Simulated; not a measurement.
# ZrS2: the cost of one run

Method: DFT PBE+D3(BJ), scalar-relativistic, plane waves, PAW.

### 1 The system as given

It takes space group P-3m1 (No. 164, trigonal). The conventional cell has a = 3.630 Å, b = 3.630 Å, c = 5.850 Å, α = 90.00°, β = 90.00°, γ = 120.00°. Zr (site symmetry -3m) has 6 S at 2.55 Å as nearest neighbours. S (site symmetry 3m) is surrounded by 3 Zr at 2.55 Å.

Coordinates:

```cif
data_structure
_symmetry_space_group_name_H-M 'P-3m1'
_symmetry_Int_Tables_number 164
_cell_length_a 3.6300
_cell_length_b 3.6300
_cell_length_c 5.8500
_cell_angle_alpha 90.000
_cell_angle_beta 90.000
_cell_angle_gamma 120.000
_cell_volume 66.76
loop_
_atom_site_label
_atom_site_type_symbol
_atom_site_symmetry_multiplicity
_atom_site_Wyckoff_symbol
_atom_site_fract_x
_atom_site_fract_y
_atom_site_fract_z
_atom_site_occupancy
Zr1 Zr 1 a 0.00000 0.00000 0.00000 1
S1 S 2 d 0.33333 0.66667 0.24920 1
```

The structure comes from the Crystallography Open Database.

### 7 The grid

Atoms count from 1 in the order of the input.

The upper layer of a bilayer is slid over the lower one; relaxed at each slide: nothing; the origin of the map has S4 above S3; the distance between the facing planes is held at 3.44 Å.

First coordinate, slide of the upper layer along the first cell vector, from S4 above S3: 6 values from 0.000 to 0.833, periodic. Second coordinate, slide of the upper layer along the second cell vector, from S4 above S3: 6 values from 0.000 to 0.833, periodic.

Nothing else is relaxed. Points are written as (first, second).

The two vectors of the plane (Å): (3.649, 0.000, 0.000); (-1.824, 3.160, 0.000).

(The set-up runs are not shown.)

### 8 The run at (0/6, 0/6) of the map's two axes

Contents of input.yaml:

```yaml
crystal:
  lattice:
    - [3.6488396579, 0.0, 0.0]
    - [-1.824419829, 3.1599878381, 0.0]
    - [0.0, 0.0, 23.334304266]
  atoms:
    - { symbol: S, position: [0.6666666667, 0.3333333333, 0.1928491181] }
    - { symbol: Zr, position: [0.0, 0.0, 0.2553569199] }
    - { symbol: S, position: [0.3333333333, 0.6666666667, 0.3178647218] }
    - { symbol: S, position: [0.3333333333, 0.6666666667, 0.4652871587] }
    - { symbol: Zr, position: [1.0, 1.0, 0.5277949605] }
    - { symbol: S, position: [0.6666666667, 0.3333333333, 0.5903027624] }
basis:
  ecutwfc: 420
kpoints:
  mp_grid: { grid: [9, 9, 1] }
hamiltonian:
  xc: pbe
  pseudopotentials: { kind: paw, paw: { folder: soft_1 } }
  dispersion: d3bj
scf:
  occupations: { method: gaussian, width: 0.05 }
output:
  forces: true
  eigenvalues: true
efield:
  axis: 3
  dipole_correction: true
  ramp_width: 0.04
```

Started as:

```sh
> dft run input.yaml --threads 1 --pin off --max-ram 3072MiB --backend cpu --events-out ev --progress --plain --runs-dir out
```

Q: Estimate wall time and peak memory on 1 thread of Intel Xeon 6975P-C (Granite Rapids), shared host.

About 5.6 s, with a peak of 0.47 GiB.
